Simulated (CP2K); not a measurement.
**UB3LYP-D4/TZVP-MOLOPT-PBE0-GTH (core potential, admm exchange DEFAULT, admm type ADMM2, ngrids 4) run of GaH2O2 (SMILES [OH][Ga][OH])**

Aim: the vertical ionisation energy of GaH2O2 at UB3LYP-D4/TZVP-MOLOPT-PBE0-GTH (core potential, admm exchange DEFAULT, admm type ADMM2, ngrids 4), from 2 runs. 

The results are computed with CP2K 2026.2.

2 further runs of the same task are left out: 1 that didn't finish, 1 set aside as unsound or not needed.

## (1) The system as given

GaH2O2: 5 atoms, total charge 0, spin state doublet. As SMILES, `[OH][Ga][OH]`. Geometry: relaxed at PBE0-D4/def2-TZVP. This is one conformer, not always the lowest.

Bond lengths: O1–Ga2 1.804 Å, Ga2–O3 1.795 Å, O1–H4 0.960 Å, O3–H5 0.963 Å. Angles: O1–Ga2–O3 114.9°, Ga2–O1–H4 114.9°, Ga2–O3–H5 111.1°.

## (2) The charge distribution at UB3LYP-D4/TZVP-MOLOPT-PBE0-GTH (core potential, admm exchange DEFAULT, admm type ADMM2, ngrids 4)

Input file qs.inp:

```
&GLOBAL
  PROJECT_NAME qs
  RUN_TYPE ENERGY_FORCE
  PRINT_LEVEL MEDIUM
&END GLOBAL

&FORCE_EVAL
  METHOD Quickstep
  &DFT
    BASIS_SET_FILE_NAME BASIS_MOLOPT_UZH
    BASIS_SET_FILE_NAME BASIS_ADMM_UZH
    POTENTIAL_FILE_NAME POTENTIAL_UZH
    MULTIPLICITY 2
    UKS T
    &QS
      METHOD GAPW
      EPS_DEFAULT 1.0E-10
    &END QS
    &MGRID
      CUTOFF 280
      REL_CUTOFF 50
      NGRIDS 4
    &END MGRID
    &POISSON
      PERIODIC NONE
      POISSON_SOLVER MULTIPOLE
    &END POISSON
    &SCF
      SCF_GUESS ATOMIC
      EPS_SCF 5.0E-07
      MAX_SCF 60
      ADDED_MOS 3
      &DIAGONALIZATION
        ALGORITHM STANDARD
      &END DIAGONALIZATION
      &MIXING
        METHOD DIRECT_P_MIXING
        ALPHA 0.4
      &END MIXING
    &END SCF
    &XC
      &XC_FUNCTIONAL
        &HYB_GGA_XC_B3LYP
        &END HYB_GGA_XC_B3LYP
      &END XC_FUNCTIONAL
      &HF
        FRACTION 0.2
        &SCREENING
          EPS_SCHWARZ 1.0E-09
        &END SCREENING
        &MEMORY
          MAX_MEMORY 1050
        &END MEMORY
      &END HF
      &VDW_POTENTIAL
        POTENTIAL_TYPE PAIR_POTENTIAL
        &PAIR_POTENTIAL
          TYPE DFTD4
          REFERENCE_FUNCTIONAL B3LYP
        &END PAIR_POTENTIAL
      &END VDW_POTENTIAL
    &END XC
    &AUXILIARY_DENSITY_MATRIX_METHOD
      ADMM_TYPE ADMM2
      EXCH_CORRECTION_FUNC DEFAULT
    &END AUXILIARY_DENSITY_MATRIX_METHOD
    &PRINT
      &MOMENTS
        PERIODIC F
        REFERENCE COM
        MAX_MOMENT 2
      &END MOMENTS
      &MO ON
        ENERGIES T
        OCCUPATION_NUMBERS T
        NDIGITS 6
        &EACH
          QS_SCF 0
        &END EACH
        ADD_LAST NUMERIC
      &END MO
      &HIRSHFELD OFF
      &END HIRSHFELD
      &EEQ_CHARGES ON
      &END EEQ_CHARGES
      &KINETIC_ENERGY ON
      &END KINETIC_ENERGY
    &END PRINT
  &END DFT
  &SUBSYS
    &CELL
      ABC 8.8 8.7 10.5
      PERIODIC NONE
    &END CELL
    &COORD
      UNIT bohr
      O     -0.7003325     0.0408181    -2.4082670
      Ga    -0.5890276    -1.4244756     0.6682072
      O      1.1682287     0.2927186     3.0067432
      H     -1.6391484    -0.8779668    -3.6594546
      H      1.8547662     1.8296328     2.3143476
    &END COORD
    &TOPOLOGY
      &CENTER_COORDINATES
      &END CENTER_COORDINATES
    &END TOPOLOGY
    &KIND O
      BASIS_SET ORB TZVP-MOLOPT-PBE0-GTH-q6
      BASIS_SET AUX_FIT admm-dzp-q6
      POTENTIAL GTH-PBE0-q6
    &END KIND
    &KIND Ga
      BASIS_SET ORB TZVP-MOLOPT-PBE0-GTH-q13
      BASIS_SET AUX_FIT admm-dzp-q13
      POTENTIAL GTH-PBE0-q13
    &END KIND
    &KIND H
      BASIS_SET ORB TZVP-MOLOPT-PBE0-GTH-q1
      BASIS_SET AUX_FIT admm-dzp-q1
      POTENTIAL GTH-PBE0-q1
    &END KIND
  &END SUBSYS
  &PRINT
    &FORCES ON
    &END FORCES
  &END PRINT
&END FORCE_EVAL
```

Launch:

```bash
$ OMP_NUM_THREADS=1 cp2k.psmp qs.inp > qs.out
```

The program printed:

```text
CP2K| version string:                                       CP2K version 2026.2
[...]
 GLOBAL| Method name                                                        CP2K
[...]
 GLOBAL| Run type                                                   ENERGY_FORCE
[...]
 DFT| Spin unrestricted (spin-polarized) Kohn-Sham calculation               UKS
 DFT| Multiplicity                                                             2
[...]
 DFT| Charge                                                                   0
[...]
 FUNCTIONAL| HYB_GGA_XC_B3LYP:
[...]
 QS| Method:                                                                GAPW
[...]
 QS| Density cutoff [a.u.]:                                                140.0
[...]
 QS| Relative density cutoff [a.u.]:                                        25.0
[...]
                             - Atoms:                                          5
[...]
                             - Spherical basis functions:                     80
[...]
 Number of electrons:                                                         14
[...]
     1 P_Mix/Diag. 0.40E+00    3.7     0.77577257      -106.5927635459 -1.07E+02
[...]
    22 DIIS/Diag.  0.30E-06    3.0     0.00000015      -108.7529662588 -5.54E-13
  *** SCF run converged in    22 steps ***
[...]
  Overlap energy of the core charge distribution:               0.00000009618487
  Self energy of the core charge distribution:               -182.70953697650347
  Core Hamiltonian energy:                                     53.20339420566115
  Hartree energy:                                              94.92104981870429
  Exchange-correlation energy:                                -10.27009859402956
  Hartree-Fock Exchange energy:                                -2.84753012121557
  Dispersion energy:                                           -0.00395334410424
[...]
  Ideal and single determinant S**2 :                    0.750000       0.752789
[...]
  Dipole moment [Debye]
    X= -0.1018687E+01 Y= -0.1025291E+01 Z= -0.1280674E+01  Total=      1.9310803
  Quadrupole moment [Debye*Angstrom]
[...]
 ENERGY| Total FORCE_EVAL ( QS ) energy [hartree]           -108.752966258756501
 FORCES| Atomic forces [hartree/bohr]
 FORCES|   Atom     x               y               z               |f|
 FORCES|      1  3.49164372E-03  8.95011149E-03 -4.70862982E-03   1.06989376E-02
 FORCES|      2 -6.44365199E-03 -1.09866656E-02  1.68018237E-03   1.28471976E-02
 FORCES|      3  2.26232885E-03 -1.66959357E-03  1.16757090E-02   1.20094902E-02
 FORCES|      4 -4.40392094E-03 -4.11288021E-03 -6.45931241E-03   8.83363006E-03
 FORCES|      5  3.23314238E-03  7.23405552E-03 -3.15967085E-03   8.53043310E-03
 FORCES| Sum    -1.86045799E-03 -5.84972394E-04 -9.71721742E-04
 FORCES| Total atomic force                                       2.17893088E-03
[...]
```

Run time: 73 s. Hardware: 1 thread of Arm Neoverse V1, shared host; peak memory 0.7 GiB.

Atomic charges (e):

```csv
atom,Mulliken
O1,-0.541
Ga2,+0.661
O3,-0.560
H4,+0.220
H5,+0.220
```

## (3) The singlet cation at the same level

Input file qs.inp:

```
&global
  project_name qs
  run_type ENERGY_FORCE
  print_level MEDIUM
&end global
&force_eval
  method QS
  &dft
    basis_set_file_name BASIS_MOLOPT_UZH
    basis_set_file_name BASIS_ADMM_UZH
    potential_file_name POTENTIAL_UZH
    charge 1
    &qs
      method GAPW
      eps_default 1.0E-10
    &end qs
    &mgrid
      cutoff 280
      rel_cutoff 50
      ngrids 4
    &end mgrid
    &poisson
      periodic NONE
      poisson_solver MULTIPOLE
    &end poisson
    &scf
      scf_guess ATOMIC
      eps_scf 5.0E-07
      max_scf 150
      added_mos 5
      &diagonalization
        algorithm STANDARD
      &end diagonalization
      &mixing
        method DIRECT_P_MIXING
        alpha 0.4
      &end mixing
    &end scf
    &xc
      &xc_functional
        &hyb_gga_xc_b3lyp
        &end hyb_gga_xc_b3lyp
      &end xc_functional
      &hf
        fraction 0.2
        &screening
          eps_schwarz 1.0E-09
        &end screening
        &memory
          max_memory 1050
        &end memory
      &end hf
      &vdw_potential
        potential_type PAIR_POTENTIAL
        &pair_potential
          type DFTD4
          reference_functional B3LYP
        &end pair_potential
      &end vdw_potential
    &end xc
    &auxiliary_density_matrix_method
      admm_type ADMM2
      exch_correction_func DEFAULT
    &end auxiliary_density_matrix_method
    &print
      &moments
        periodic F
        reference COM
        max_moment 2
      &end moments
      &mo ON
        energies T
        occupation_numbers T
        ndigits 6
        &each
          qs_scf 0
        &end each
        add_last NUMERIC
      &end mo
      &hirshfeld OFF
      &end hirshfeld
      &eeq_charges ON
      &end eeq_charges
      &kinetic_energy ON
      &end kinetic_energy
    &end print
  &end dft
  &subsys
    &cell
      abc 8.8 8.7 10.5
      periodic NONE
    &end cell
    &coord
      UNIT bohr
      O     -0.7003325     0.0408181    -2.4082670
      Ga    -0.5890276    -1.4244756     0.6682072
      O      1.1682287     0.2927186     3.0067432
      H     -1.6391484    -0.8779668    -3.6594546
      H      1.8547662     1.8296328     2.3143476
    &end coord
    &topology
      &center_coordinates
      &end center_coordinates
    &end topology
    &kind O
      basis_set ORB TZVP-MOLOPT-PBE0-GTH-q6
      basis_set AUX_FIT admm-dzp-q6
      potential GTH-PBE0-q6
    &end kind
    &kind Ga
      basis_set ORB TZVP-MOLOPT-PBE0-GTH-q13
      basis_set AUX_FIT admm-dzp-q13
      potential GTH-PBE0-q13
    &end kind
    &kind H
      basis_set ORB TZVP-MOLOPT-PBE0-GTH-q1
      basis_set AUX_FIT admm-dzp-q1
      potential GTH-PBE0-q1
    &end kind
  &end subsys
  &print
    &forces ON
    &end forces
  &end print
&end force_eval
```

Launch:

```bash
$ OMP_NUM_THREADS=1 cp2k.psmp -i qs.inp > qs.out 2>&1
```

The program printed:

```text
CP2K| version string:                                       CP2K version 2026.2
[...]
 GLOBAL| Method name                                                        CP2K
[...]
 GLOBAL| Run type                                                   ENERGY_FORCE
[...]
 DFT| Spin restricted Kohn-Sham (RKS) calculation                            RKS
 DFT| Multiplicity                                                             1
[...]
 DFT| Charge                                                                   1
[...]
 FUNCTIONAL| HYB_GGA_XC_B3LYP:
[...]
 QS| Method:                                                                GAPW
[...]
 QS| Density cutoff [a.u.]:                                                140.0
[...]
 QS| Relative density cutoff [a.u.]:                                        25.0
[...]
                             - Atoms:                                          5
[...]
                             - Spherical basis functions:                     80
[...]
 Number of electrons:                                                         26
[...]
     1 P_Mix/Diag. 0.40E+00    2.6     1.53742431      -106.0991291429 -1.06E+02
[...]
    18 DIIS/Diag.  0.52E-06    1.7     0.00000040      -108.4181387899 -1.89E-12
  *** SCF run converged in    18 steps ***
[...]
  Overlap energy of the core charge distribution:               0.00000009618487
  Self energy of the core charge distribution:               -182.70953697650347
  Core Hamiltonian energy:                                     52.81265667673096
  Hartree energy:                                              95.24736255289325
  Exchange-correlation energy:                                -10.01534884183842
  Hartree-Fock Exchange energy:                                -2.78395945256243
  Dispersion energy:                                           -0.00334221365297
[...]
  Dipole moment [Debye]
    X= -0.1769368E+01 Y= -0.2265692E+01 Z= -0.1362406E+01  Total=      3.1812220
  Quadrupole moment [Debye*Angstrom]
[...]
 ENERGY| Total FORCE_EVAL ( QS ) energy [hartree]           -108.418138789877560
 FORCES| Atomic forces [hartree/bohr]
 FORCES|   Atom     x               y               z               |f|
 FORCES|      1 -4.27465774E-03 -2.14527282E-02  2.70596302E-02   3.47953422E-02
 FORCES|      2  2.48551311E-02  4.95748839E-02 -1.19521373E-02   5.67300647E-02
 FORCES|      3 -1.75988136E-02 -3.74996801E-02  1.59186410E-02   4.43773296E-02
 FORCES|      4 -8.27023156E-03 -3.63685525E-03 -1.91812915E-02   2.12024855E-02
 FORCES|      5  3.38312444E-03  1.23650837E-02 -1.28115262E-02   1.81239077E-02
 FORCES| Sum    -1.90544733E-03 -6.49296060E-04 -9.66683848E-04
 FORCES| Total atomic force                                       2.23311275E-03
[...]
```

It took 36 s on 1 thread of Arm Neoverse V1, shared host; peak memory 0.56 GiB.

Atomic charges (e):

```csv
atom,Mulliken
O1,-0.362
Ga2,+1.206
O3,-0.409
H4,+0.281
H5,+0.285
```

## (4) Outcome

Level: UB3LYP-D4/TZVP-MOLOPT-PBE0-GTH (core potential, admm exchange DEFAULT, admm type ADMM2, ngrids 4).

```
                                          quantity          value
                      doublet GaH2O2: total energy  -108.75297 Eh
                     doublet GaH2O2: dipole moment         1.93 D
doublet GaH2O2: HOMO energy (highest over α and β)       -6.40 eV
 doublet GaH2O2: LUMO energy (lowest over α and β)       -3.80 eV
                 doublet GaH2O2: dispersion energy  -10.38 kJ/mol
                              doublet GaH2O2: ⟨S²⟩          0.753
          doublet GaH2O2: largest force on an atom     0.661 eV/Å
                      singlet cation: total energy  -108.41814 Eh
                       singlet cation: HOMO energy      -14.96 eV
                       singlet cation: LUMO energy      -11.76 eV
                     singlet cation: HOMO–LUMO gap        3.20 eV
                 singlet cation: dispersion energy   -8.77 kJ/mol
          singlet cation: largest force on an atom     2.917 eV/Å
vertical ionisation energy (to the singlet cation)       9.111 eV
```

What this shows: The vertical ionisation energy comes to 9.11 eV (210 kcal/mol). The largest force (doublet GaH2O2) is 0.66 eV/Å: the shape isn't a stationary point for this species at this level.
